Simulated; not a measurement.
**CoRu3: a trial structure relaxed**

Where does CoRu3 go from the start given, A15 type (Pm-3n, No. 223)?

Computed with an electronic-structure code (DFT PBE, scalar-relativistic, plane waves, PAW, unless a step's input says otherwise).

1 further run of the same task is left out (it didn't finish).

**1. The system as given**

It takes space group Pm-3n (No. 223, cubic). Conventional cell: a = 4.664 Å, b = 4.664 Å, c = 4.664 Å, α = 90.00°, β = 90.00°, γ = 90.00°. Co (site symmetry m-3) is surrounded by 12 Ru at 2.61 Å. Ru (site symmetry -4m2) is surrounded by 2 Ru at 2.33 Å and 4 Co at 2.61 Å.

Coordinates:

```xyz
8
Lattice="4.6635 0.0000 0.0000 0.0000 4.6635 0.0000 0.0000 0.0000 4.6635" Properties=species:S:1:pos:R:3 pbc="T T T"
Co    0.0000    0.0000    0.0000
Co    2.3318    2.3318    2.3318
Ru    0.0000    2.3318    1.1659
Ru    0.0000    2.3318    3.4977
Ru    1.1659    0.0000    2.3318
Ru    3.4977    0.0000    2.3318
Ru    2.3318    3.4977    0.0000
Ru    2.3318    1.1659    0.0000
```

**2. Quick check of gap, pressure and forces**

Contents of input.yaml:

```yaml
crystal:
  lattice:
    - [4.6635439976, 0.0, 0.0]
    - [0.0, 4.6635439976, 0.0]
    - [0.0, 0.0, 4.6635439976]
  atoms:
    - { symbol: Co, position: [0.0, 0.0, 0.0], spin: 3.0 }
    - { symbol: Co, position: [0.5, 0.5, 0.5], spin: 3.0 }
    - { symbol: Ru, position: [0.0, 0.5, 0.25] }
    - { symbol: Ru, position: [0.0, 0.5, 0.75] }
    - { symbol: Ru, position: [0.25, 0.0, 0.5] }
    - { symbol: Ru, position: [0.75, 0.0, 0.5] }
    - { symbol: Ru, position: [0.5, 0.75, 0.0] }
    - { symbol: Ru, position: [0.5, 0.25, 0.0] }
basis:
  ecutwfc: 420
kpoints:
  mp_grid: { grid: [4, 4, 4] }
hamiltonian:
  xc: pbe
scf:
  occupations: { method: gaussian, width: 0.1 }
  lower_state_search: "off"
output:
  forces: true
  stress: true
  eigenvalues: true
  populations: true
magnetization:
  spin_polarized: true
```

Launch:

```sh
$ dft run input.yaml --threads 1 --pin off --max-ram 2560MiB --backend cpu --events-out ev --progress --plain --runs-dir out
```

Log, shortened:

```text
[...]
SCF converged after 23 iterations
Magnetization: 0.8467 μB (65.4233 up, 64.5767 down)
Absolute magnetization: 1.1369 μB (∫|ρ↑−ρ↓|, with the PAW one-centre terms)
Spin contamination: 0.0958 ħ² per cell (⟨S²⟩ above its minimum at these occupations)
[...]
Free energy (F): -45521.419390 eV
[...]
E sigma→0 (E₀):  -45521.403688 eV
Entropy (-TS):   -0.031404 eV (-3.926 meV/atom)
Fermi energy:    23.195806 eV
[...]
--- Forces (eV/Å), atoms counted from 1 ---
  atom   1  Co     0.00000000    -0.00000000     0.00000000
  atom   2  Co     0.00000000    -0.00000000    -0.00000000
  atom   3  Ru    -0.00000000     0.00000000    -0.00000000
  atom   4  Ru    -0.00000000     0.00000000    -0.00000000
  atom   5  Ru     0.00000000     0.00000000    -0.00000000
  atom   6  Ru    -0.00000000    -0.00000000     0.00000000
  atom   7  Ru    -0.00000000    -0.00000000    -0.00000000
  atom   8  Ru     0.00000000    -0.00000000     0.00000000
[...]
--- Stress (GPa, compression-positive) ---
       14.490520      -0.000000       0.000000
        0.000000      14.490520       0.000000
        0.000000       0.000000      14.490520
  P = ⅓ Tr σ = 14.4905 GPa (144.905 kbar)
--- Band table (eV; the first three rows and the last of 20) ---
[...]
--- Löwdin populations: 8 sites ---
  site symbol       q [e]    m [muB]
     0     Co     16.5963     0.4846
     1     Co     16.5963     0.4846
     2     Ru     15.9847    -0.0164
     3     Ru     15.9847    -0.0164
     4     Ru     15.9847    -0.0164
     5     Ru     15.9847    -0.0164
     6     Ru     15.9847    -0.0164
     7     Ru     15.9847    -0.0164
  spilling = 0.006918 (of n_electrons = 130.000000)
```

It took 43 s on 1 thread of Arm Neoverse N1, shared host; peak memory 0.45 GiB.

Site by site:

| atom | moment in the atom's sphere (μB) | Löwdin electrons |
| --- | --- | --- |
| Co1 | 0.49 | 16.60 |
| Co2 | 0.49 | 16.60 |
| Ru3 | -0.01 | 15.98 |
| Ru4 | -0.01 | 15.98 |
| Ru5 | -0.01 | 15.98 |
| Ru6 | -0.01 | 15.98 |
| Ru7 | -0.01 | 15.98 |
| Ru8 | -0.01 | 15.98 |

The Löwdin counts miss 0.90 of the 130 electrons, which the atomic orbitals do not span, so they are no charges.

The probe gives pressure 14.5 GPa, largest force 0.00 eV/Å, gap on this mesh none (metal). With stress or forces this large, a rough relaxation on a coarse mesh goes ahead of the careful one.

**3. Coarse relaxation**

input.yaml, as its differences from that of step 2:

```diff
@@ -6,4 +6,4 @@
   atoms:
-    - { symbol: Co, position: [0.0, 0.0, 0.0], spin: 3.0 }
-    - { symbol: Co, position: [0.5, 0.5, 0.5], spin: 3.0 }
+    - { symbol: Co, position: [0.0, 0.0, 0.0], spin: 0.54 }
+    - { symbol: Co, position: [0.5, 0.5, 0.5], spin: 0.54 }
     - { symbol: Ru, position: [0.0, 0.5, 0.25] }
@@ -30 +30,6 @@
   spin_polarized: true
+relax:
+  adjacent_minimum: "off"
+  f_tol: 0.04
+  max_steps: 70
+  cell: { stress_tol: 0.4 }
```

Launch:

```sh
$ dft run input.yaml --threads 1 --pin off --max-ram 2560MiB --backend cpu --events-out ev --progress --plain --runs-dir out
```

Log:

```text
Warning: RAYON_NUM_THREADS=1 ignored (pool sized by the plan → 1); use --threads N
Engine: dft, aarch64-unknown-linux-gnu
Pseudopotentials: kind: paw
Pseudopotential: Co, paw, valence charge 17, recommended cutoff 420 eV (normal), Co.paw
Pseudopotential: Ru, paw, valence charge 16, recommended cutoff 420 eV (normal), Ru.paw
Functional definition: PBE
  parameter kappa = 0.804
  parameter beta = 0.06672455060314922
  exchange = pbe_x(kappa = kappa, mu = beta*pi^2/3)
  correlation = pbe_c(beta = beta)
Crystal: 8 atoms, lattice volume = 101.426 Å³
Basis set: ecut = 420 eV, 1935 PW (Γ), exchange–correlation on 64×64×64 points (8 copies of the dense FFT grid, shifted against one another)
Bands: 79, of which v1, the nominal top of the filled ones, is band 65 counted from 1 (64 counted from 0)
Symmetry: 48 space group operations
Space group: Pm-3n (ITA 223), of the structure as read, at distance tolerance 4.7e-5 Å
Magnetic group: BNS 223.104 (UNI 1606), of the structure as read, at distance tolerance 4.7e-5 Å
k-points: 10 of 64
Non-local potential: Co, projectors of the file, l = 0: 3, l = 1: 2, l = 2: 3, l = 3: 1
Non-local potential: Ru, projectors of the file, l = 0: 3, l = 1: 2, l = 2: 2, l = 3: 1
PAW form: soft (Blöchl's): semilocal exchange-correlation on the pseudo side does not see the compensation charge
PAW one-centre angular grid: Co, 590 points (default); XC on 64 Gauss nodes
PAW one-centre angular grid: Ru, 590 points (default); XC on 64 Gauss nodes
Initial density: superposition of atomic densities (chi_scale 0.1, normalization cell)
Starting moments: Σ|m| = 1.08 μB on 2 of 8 sites
Initial wavefunctions: pseudopotential atomic-orbital guess
Functional: x = pbe(κ = 0.804, μ = 0.2195149727645171), c = pbe(β = 0.06672455060314922)
SCF iter   1: F=—  HF=-45534.138330 eV  |F-HF|=—  |Δ(HF+E_count)|=         —  Δρ=1.86e-1 (↑1.41e-1 ↓1.86e-1)  dr2=1.19e2  dr2_m=6.91e-1  M=0.098 μB ∫|m|=0.234 μB  β_m=0.30  ethr=3.10e-3  ⟨swp⟩=5.3  Hψ=4806  notcnv=0
preconditioner: auto → Kerker (q_TF=auto, 2.844 Å⁻¹)  [metal: Δε(μ)=0.096 eV  Ē_g=6.005 eV  σ=0.100 eV  W_gap=0.44  n_scr=32 (ndim 8)  ℏωp=30.0 eV  f_vac=0.000  D(μ)=3.10/eV (n_scr^D=26)]
spin=Collinear: Kerker preconditioning applied to the charge; magnetization (m = ρ↑ − ρ↓) channel mixes plain (no charge-response kernel on spin).
SCF iter   2: F=—  HF=-45528.955763 eV  |F-HF|=—  |Δ(HF+E_count)|=    5.18e0  Δρ=2.17e-1 (↑2.17e-1 ↓2.13e-1)  dr2=1.31e2  dr2_m=1.32e-2  M=0.449 μB ∫|m|=0.965 μB  β_m=0.30  ethr=3.10e-3  ⟨swp⟩=3.5  Hψ=3556  notcnv=0  defer=77
SCF iter   3: F=—  HF=-45524.241523 eV  |F-HF|=—  |Δ(HF+E_count)|=    4.71e0  Δρ=9.03e-2 (↑7.04e-2 ↓9.03e-2)  dr2=3.31e1  dr2_m=1.30e-1  M=0.316 μB ∫|m|=0.398 μB  β_m=0.30  ethr=3.10e-3  ⟨swp⟩=2.9  Hψ=3450  notcnv=0  defer=80
SCF iter   4: F=—  HF=-45523.615939 eV  |F-HF|=—  |Δ(HF+E_count)|=   6.26e-1  Δρ=1.47e-1 (↑1.41e-1 ↓1.47e-1)  dr2=7.53e1  dr2_m=1.02e-2  M=0.408 μB ∫|m|=0.946 μB  β_m=1.00  ethr=3.10e-3  ⟨swp⟩=2.5  Hψ=2964  notcnv=0  defer=90
SCF iter   5: F=—  HF=-45521.974424 eV  |F-HF|=—  |Δ(HF+E_count)|=    1.64e0  Δρ=6.10e-2 (↑4.99e-2 ↓6.10e-2)  dr2=1.21e1  dr2_m=3.24e-2  M=0.434 μB ∫|m|=0.552 μB  β_m=0.30  ethr=3.10e-3  ⟨swp⟩=2.4  Hψ=2488  notcnv=0  defer=66
SCF iter   6: F=—  HF=-45521.416636 eV  |F-HF|=—  |Δ(HF+E_count)|=   5.58e-1  Δρ=4.57e-3 (↑2.65e-3 ↓4.57e-3)  dr2=2.72e-2  dr2_m=2.89e-3  M=0.494 μB ∫|m|=0.717 μB  β_m=1.00  ethr=3.10e-3  ⟨swp⟩=2.0  Hψ=1932  notcnv=0  defer=76
SCF iter   7: F=—  HF=-45521.422312 eV  |F-HF|=—  |Δ(HF+E_count)|=   5.68e-3  Δρ=1.13e-2 (↑1.13e-2 ↓1.07e-2)  dr2=4.32e-1  dr2_m=8.27e-4  M=0.563 μB ∫|m|=0.691 μB  β_m=1.00  ethr=2.09e-5  ⟨swp⟩=2.0  Hψ=3071  notcnv=0  defer=72
SCF iter   8: F=—  HF=-45521.415072 eV  |F-HF|=—  |Δ(HF+E_count)|=   7.24e-3  Δρ=4.34e-3 (↑4.34e-3 ↓2.86e-3)  dr2=5.96e-2  dr2_m=8.22e-4  M=0.595 μB ∫|m|=0.715 μB  β_m=1.00  ethr=2.09e-5  ⟨swp⟩=2.0  Hψ=1978  notcnv=0  defer=72
SCF iter   9: F=—  HF=-45521.414178 eV  |F-HF|=—  |Δ(HF+E_count)|=   8.93e-4  Δρ=3.29e-3 (↑3.29e-3 ↓1.75e-3)  dr2=2.69e-2  dr2_m=7.10e-4  M=0.624 μB ∫|m|=0.741 μB  β_m=1.00  ethr=2.09e-5  ⟨swp⟩=1.0  Hψ=1506  notcnv=0  defer=72
SCF iter  10: F=—  HF=-45521.413929 eV  |F-HF|=—  |Δ(HF+E_count)|=   2.49e-4  Δρ=9.05e-4 (↑8.16e-4 ↓9.05e-4)  dr2=1.63e-4  dr2_m=6.29e-4  M=0.645 μB ∫|m|=0.767 μB  β_m=1.00  ethr=2.07e-5  ⟨swp⟩=1.1  Hψ=1509  notcnv=0  defer=72
SCF iter  11: F=—  HF=-45521.414736 eV  |F-HF|=—  |Δ(HF+E_count)|=   8.07e-4  Δρ=8.15e-4 (↑8.15e-4 ↓6.66e-4)  dr2=9.74e-5  dr2_m=5.02e-4  M=0.667 μB ∫|m|=0.790 μB  β_m=1.00  ethr=1.26e-7  ⟨swp⟩=2.0  Hψ=2820  notcnv=0  defer=72
SCF iter  12: F=—  HF=-45521.415403 eV  |F-HF|=—  |Δ(HF+E_count)|=   6.67e-4  Δρ=1.07e-3 (↑3.42e-4 ↓1.07e-3)  dr2=5.16e-4  dr2_m=4.48e-4  M=0.684 μB ∫|m|=0.811 μB  β_m=1.00  ethr=7.49e-8  ⟨swp⟩=2.0  Hψ=2208  notcnv=0  defer=72
SCF iter  13: F=—  HF=-45521.415951 eV  |F-HF|=—  |Δ(HF+E_count)|=   5.47e-4  Δρ=9.26e-4 (↑4.03e-4 ↓9.26e-4)  dr2=2.70e-4  dr2_m=3.99e-4  M=0.701 μB ∫|m|=0.831 μB  β_m=1.00  ethr=7.49e-8  ⟨swp⟩=2.0  Hψ=1895  notcnv=0  defer=72
SCF iter  14: F=—  HF=-45521.416435 eV  |F-HF|=—  |Δ(HF+E_count)|=   4.85e-4  Δρ=8.80e-4 (↑3.85e-4 ↓8.80e-4)  dr2=2.46e-4  dr2_m=3.58e-4  M=0.716 μB ∫|m|=0.850 μB  β_m=1.00  ethr=7.49e-8  ⟨swp⟩=2.0  Hψ=1869  notcnv=0  defer=72
SCF iter  15: F=—  HF=-45521.416873 eV  |F-HF|=—  |Δ(HF+E_count)|=   4.38e-4  Δρ=7.83e-4 (↑4.67e-4 ↓7.83e-4)  dr2=1.64e-4  dr2_m=3.33e-4  M=0.729 μB ∫|m|=0.867 μB  β_m=0.30  ethr=7.49e-8  ⟨swp⟩=2.0  Hψ=1888  notcnv=0  defer=72
Mixer restart at iter 15: flushing history
spin-set hold released at iteration 15 (site moments' squared step at or under half its running peak, from the soft ceiling on): the magnetisation degrees of freedom join the quasi-Newton model from the next iteration; the mixer history was flushed
SCF iter  16: F=—  HF=-45521.417442 eV  |F-HF|=—  |Δ(HF+E_count)|=   5.68e-4  Δρ=1.14e-3 (↑1.14e-3 ↓6.59e-4)  dr2=2.03e-4  dr2_m=7.34e-4  M=0.740 μB ∫|m|=0.881 μB  β_m=0.65  ethr=7.49e-8  ⟨swp⟩=2.0  Hψ=2644  notcnv=0  defer=72
SCF iter  17: F=—  HF=-45521.418380 eV  |F-HF|=—  |Δ(HF+E_count)|=   9.38e-4  Δρ=2.54e-3 (↑2.61e-4 ↓2.54e-3)  dr2=5.78e-3  dr2_m=1.51e-3  M=0.754 μB ∫|m|=0.908 μB  β_m=0.42  ethr=7.49e-8  ⟨swp⟩=2.0  Hψ=2754  notcnv=0  defer=72  recentre
SCF iter  18: F=—  HF=-45521.418111 eV  |F-HF|=—  |Δ(HF+E_count)|=   2.69e-4  Δρ=1.15e-3 (↑1.15e-3 ↓1.11e-3)  dr2=1.40e-5  dr2_m=1.18e-3  M=0.757 μB ∫|m|=0.907 μB  β_m=0.14  ethr=7.49e-8  ⟨swp⟩=2.0  Hψ=2832  notcnv=0  defer=72
SCF iter  19: F=—  HF=-45521.418259 eV  |F-HF|=—  |Δ(HF+E_count)|=   1.48e-4  Δρ=5.56e-4 (↑4.51e-4 ↓5.56e-4)  dr2=3.52e-5  dr2_m=2.21e-4  M=0.771 μB ∫|m|=0.936 μB  β_m=0.21  ethr=1.07e-8  ⟨swp⟩=2.4  Hψ=2920  notcnv=0  defer=72
SCF iter  20: F=—  HF=-45521.419284 eV  |F-HF|=—  |Δ(HF+E_count)|=   1.03e-3  Δρ=4.93e-4 (↑2.90e-4 ↓4.93e-4)  dr2=3.76e-5  dr2_m=1.36e-4  M=0.818 μB ∫|m|=1.009 μB  β_m=0.68  ethr=1.07e-8  ⟨swp⟩=3.0  Hψ=3300  notcnv=0  defer=72
SCF iter  21: F=—  HF=-45521.419738 eV  |F-HF|=—  |Δ(HF+E_count)|=   4.54e-4  Δρ=8.84e-4 (↑8.84e-4 ↓3.51e-4)  dr2=5.20e-4  dr2_m=2.91e-4  M=0.871 μB ∫|m|=1.185 μB  β_m=0.91  ethr=1.07e-8  ⟨swp⟩=3.0  Hψ=3536  notcnv=0  defer=72
SCF iter  22: F=—  HF=-45521.419872 eV  |F-HF|=—  |Δ(HF+E_count)|=   1.34e-4  Δρ=9.83e-5 (↑9.83e-5 ↓2.89e-5)  dr2=9.92e-6  dr2_m=1.97e-6  M=0.846 μB ∫|m|=1.126 μB  β_m=0.96  ethr=1.07e-8  ⟨swp⟩=2.9  Hψ=3147  notcnv=0  defer=72
SCF iter  23: F=—  HF=-45521.419397 eV  |F-HF|=—  |Δ(HF+E_count)|=   4.75e-4  Δρ=2.34e-4 (↑2.34e-4 ↓2.05e-4)  dr2=1.66e-4  dr2_m=2.32e-7  M=0.847 μB ∫|m|=1.131 μB  β_m=0.96  ethr=7.63e-9  ⟨swp⟩=2.0  Hψ=2433  notcnv=0  defer=72
SCF iter  24: F=—  HF=-45521.419390 eV  |F-HF|=—  |Δ(HF+E_count)|=   6.11e-6  Δρ=3.65e-5 (↑3.65e-5 ↓2.99e-5)  dr2=3.83e-6  dr2_m=2.23e-8  M=0.847 μB ∫|m|=1.134 μB  β_m=0.98  ethr=7.63e-9  ⟨swp⟩=2.0  Hψ=1860  notcnv=0  defer=72
SCF iter  25: F=-45521.419390 eV  HF=-45521.419390 eV  |F-HF|=2.25e-8  |Δ(HF+E_count)|=   1.15e-7  Δρ=3.62e-6 (↑2.34e-6 ↓3.62e-6)  dr2=2.19e-8  dr2_m=1.92e-9  M=0.847 μB ∫|m|=1.135 μB  ethr=7.69e-11  ⟨swp⟩=8.8  Hψ=6148  notcnv=0
SCF 1 converged in 25 iterations: F = -45521.419390 eV  dr2 = 2.19e-8
relax step   1: F+E_penalty+E_count = -45521.41939035 eV  Δ(F+E_penalty+E_count) = +0.000e0 eV  max|allowed force component| = 1.583e-17 eV/Å  Δτ_max = 0.0000 Å  P = +14.490 GPa  Ω = 101.426 Å³  (25 SCF iters, dr2 threshold 1.00e-7 eV, accepted)
[... 24 lines left out ...]
relax step   2: F+E_penalty+E_count = -45521.59456084 eV  Δ(F+E_penalty+E_count) = -1.752e-1 eV  max|allowed force component| = 1.438e-17 eV/Å  Δτ_max = 0.0000 Å  P = -4.971 GPa  Ω = 108.515 Å³  energy of the carried Pulay correction = -4.426e-3 eV  (15 SCF iters, dr2 threshold 8.00e-7 eV, accepted)
[... 18 lines left out ...]
relax step   3: F+E_penalty+E_count = -45521.62915915 eV  Δ(F+E_penalty+E_count) = -3.460e-2 eV  max|allowed force component| = 2.111e-17 eV/Å  Δτ_max = 0.0000 Å  P = -0.561 GPa  Ω = 106.612 Å³  energy of the carried Pulay correction = -3.268e-3 eV  (12 SCF iters, dr2 threshold 8.00e-7 eV, accepted)
[... 15 lines left out ...]
relax step   4: F+E_penalty+E_count = -45521.62970080 eV  Δ(F+E_penalty+E_count) = -5.416e-4 eV  max|allowed force component| = 2.553e-17 eV/Å  Δτ_max = 0.0000 Å  P = +0.030 GPa  Ω = 106.374 Å³  energy of the carried Pulay correction = -3.122e-3 eV  (10 SCF iters, dr2 threshold 7.88e-7 eV, accepted)
[... 13 lines left out ...]
relax step   5: F+E_penalty+E_count = -45521.63291427 eV  Δ(F+E_penalty+E_count) = -3.213e-3 eV  max|allowed force component| = 2.272e-17 eV/Å  Δτ_max = 0.0000 Å  P = +0.042 GPa  Ω = 106.374 Å³  stress off target by 4.19e-2 GPa  SCF on the basis re-selected at this cell (its energy is not comparable with the rows above)  (8 SCF iters)
basis re-selected at this cell: Δ(F+E_penalty+E_count) = -3.213e-3 eV, ΔP = +0.012 GPa vs the last step (what re-selecting the basis moved, of the pressure what is left beyond the Pulay correction that the steps carried, after the strain that the cell walked since its last selection, with what the two solves' SCF thresholds leave and, on support functions, any second-order correction that the steps lacked; it is no measure of the basis error at this ecutwfc). This SCF's stress stands 4.19e-2 GPa from its target on what of the cell is left free (relax.cell.stress_tol is 4.00e-1 GPa) and its largest allowed force component is 2.27e-17 eV/Å (relax.f_tol is 4.00e-2 eV/Å): within both
SCF converged after 8 iterations
Magnetization: 1.0365 μB (65.5182 up, 64.4818 down)
Absolute magnetization: 1.6778 μB (∫|ρ↑−ρ↓|, with the PAW one-centre terms)
Spin contamination: 0.1815 ħ² per cell (⟨S²⟩ above its minimum at these occupations)
Per-site moments (μB) at R_I (Å): [(0.6762818867772744, 1.0925996311108293), (0.676281886777274, 1.0925996311108293), (-0.032805180912397924, 0.9772508189420032), (-0.032805180912397966, 0.9772508189420032), (-0.0328051809123978, 0.9772508189420032), (-0.03280518091239813, 0.9772508189420032), (-0.03280518091239837, 0.9772508189420032), (-0.032805180912398216, 0.9772508189420032)]
Free energy (F): -45521.632914 eV
Harris-Foulkes:  -45521.632914 eV  (|F-HF|=8.00e-11)
Internal energy: -45521.597216 eV  (E = F + TS)
E sigma→0 (E₀):  -45521.615065 eV
Entropy (-TS):   -0.035698 eV (-4.462 meV/atom)
Fermi energy:    21.857720 eV
--- Per-component energies (eV) ---
  E_band       = -865.862427
  E_kinetic    = 3992.027281
  E_local      = -13769.079967  (includes V_loc(G=0)·N_el)
  E_nonlocal   = 2972.837888
  E_hartree    = 5046.068623
  E_xc         = -1459.265890
  E_vxc        = -1842.966095  (∫ρ·V_xc dr)
  E_paw        = -23796.841037  (= ΣΔE_a)
  E_vpaw       = -2310.819694  (= ΣTr[D̂ρ^β])
  E_aug_tail   = -0.000993  (compensation charges beyond the density's cutoff)
  E_ewald      = -18507.343121
  E_smearing   = -0.035698  (= −TS)
  E_closure    = 0.000000  (closes the sum)
  Σ components = -45521.632914   (vs F -45521.632914, Δ=0.00e0)
--- Forces (eV/Å), atoms counted from 1 ---
  atom   1  Co     0.00000000     0.00000000     0.00000000
  atom   2  Co     0.00000000    -0.00000000    -0.00000000
  atom   3  Ru     0.00000000    -0.00000000     0.00000000
  atom   4  Ru    -0.00000000     0.00000000     0.00000000
  atom   5  Ru    -0.00000000     0.00000000    -0.00000000
  atom   6  Ru     0.00000000    -0.00000000     0.00000000
  atom   7  Ru    -0.00000000     0.00000000    -0.00000000
  atom   8  Ru     0.00000000     0.00000000     0.00000000
  max |Σ_I F_I| component: 2.31e-17 eV/Å
--- Stress (GPa, compression-positive) ---
        0.041926       0.000000       0.000000
        0.000000       0.041926       0.000000
        0.000000       0.000000       0.041926
  P = ⅓ Tr σ = 0.0419 GPa (0.419 kbar)
--- Band table (eV; the first three rows and the last of 20) ---
  k-point 0 ↑: bands = ["-73.4075", "-73.4074", "-51.4167", "-51.3519", "-51.3519", "-51.1253", "-51.1253", "-51.1253", "-36.6897", "-36.6897", "-36.6897", "-36.6893", "-36.6893", "-36.6893", "-22.4262", "-22.4262", "-22.2946", "-21.3688", "-21.3688", "-21.3688", "-21.0517", "-21.0517", "-21.0517", "-21.0487", "-21.0487", "-21.0487", "-20.9586", "-20.9586", "-20.9586", "-20.7047", "-20.7047", "-20.7047", "13.6631", "15.8161", "15.8161", "16.2304", "16.2304", "16.2304", "16.3963", "16.6153", "17.4815", "17.4815", "17.4815", "18.0859", "18.1689", "18.1689", "18.1689", "18.7017", "18.7017", "19.4107", "19.4107", "19.7120", "19.7120", "19.7120", "20.0231", "20.0231", "20.0231", "20.8985", "20.8985", "20.8985", "20.9591", "20.9591", "21.3954", "21.3954", "21.3954", "22.3024", "22.3024", "22.7904", "22.7904", "22.7904", "23.0117", "23.0117", "23.0117", "25.8288", "25.8288", "25.8288", "26.2640", "26.2640", "27.7003"]
[... 3 lines left out ...]
--- Relaxed structure (4 steps of the walk, 4 accepted, 1 SCFs on fresh bases) ---
  F+E_penalty+E_count = -45521.63291427 eV   max|allowed force component| = 2.272e-17 eV/Å   (the final SCF, on the basis selected at the relaxed cell)
  cell:  # Å, volume = 106.3742 Å³
    - [4.738185788809712, 2.5679065925163143e-34, -3.851859888774472e-34]
    - [0.0, 4.738185788809712, -1.1234591342258874e-34]
    - [-3.851859888774472e-34, -1.1234591342258874e-34, 4.738185788809712]
  atoms:
    - { symbol: Co, position: [2.9796889575120957e-35, 3.3860101789910154e-37, 6.251095715060343e-37] }
    - { symbol: Co, position: [0.5, 0.5, 0.5] }
    - { symbol: Ru, position: [-7.521479682959698e-36, 0.5, 0.25] }
    - { symbol: Ru, position: [-7.521479682959698e-36, 0.5, 0.75] }
    - { symbol: Ru, position: [0.25, -1.0610898895900139e-35, 0.5] }
    - { symbol: Ru, position: [0.75, 1.4367437732195231e-37, 0.5] }
    - { symbol: Ru, position: [0.5, 0.75, -7.393769125340111e-38] }
    - { symbol: Ru, position: [0.5, 0.25, -2.655035276826696e-36] }
--- Löwdin populations: 8 sites ---
  site symbol       q [e]    m [muB]
     0     Co     16.5835     0.6715
     1     Co     16.5835     0.6715
     2     Ru     15.9869    -0.0454
     3     Ru     15.9869    -0.0454
     4     Ru     15.9869    -0.0454
     5     Ru     15.9869    -0.0454
     6     Ru     15.9869    -0.0454
     7     Ru     15.9869    -0.0454
  spilling = 0.007014 (of n_electrons = 130.000000)
```

Run time: 2.3 min. Hardware: 1 thread of Arm Neoverse N1, shared host; peak memory 0.47 GiB.

Relaxation path:

```csv
step,E - E(step 1) (eV/cell),largest force component (eV/Å),pressure (GPa),volume (Å³)
1,0.0000,0.0000,14.49,101.43
2,-0.1752,0.0000,-4.97,108.52
3,-0.2098,0.0000,-0.56,106.61
4,-0.2103,0.0000,0.03,106.37
5,-0.2135,0.0000,0.04,106.37
```

Step 1 is the start. Step 5 repeats the geometry before it on a plane-wave basis chosen anew for that cell, so its energy need not be comparable with the rows above.

|  | before | after | change |
| --- | --- | --- | --- |
| a (Å) | 4.664 | 4.738 | +1.6 % |
| b (Å) | 4.664 | 4.738 | +1.6 % |
| c (Å) | 4.664 | 4.738 | +1.6 % |
| volume (Å³/atom) | 12.68 | 13.30 | +4.9 % |
| shortest distance (Å) | 2.332 | 2.369 | +1.6 % |
| space group (0.01 Å) | Pm-3n | Pm-3n | same |

Forces and stress were held to the start's 48 operations: a distortion of lower symmetry was not tested.

Site by site:

| atom | moment in the atom's sphere (μB) | Löwdin electrons |
| --- | --- | --- |
| Co1 | 0.68 | 16.58 |
| Co2 | 0.68 | 16.58 |
| Ru3 | -0.03 | 15.99 |
| Ru4 | -0.03 | 15.99 |
| Ru5 | -0.03 | 15.99 |
| Ru6 | -0.03 | 15.99 |
| Ru7 | -0.03 | 15.99 |
| Ru8 | -0.03 | 15.99 |

The Löwdin counts miss 0.91 of the 130 electrons, which the atomic orbitals do not span, so they are no charges.

(Part 1 of 2 ends here.)
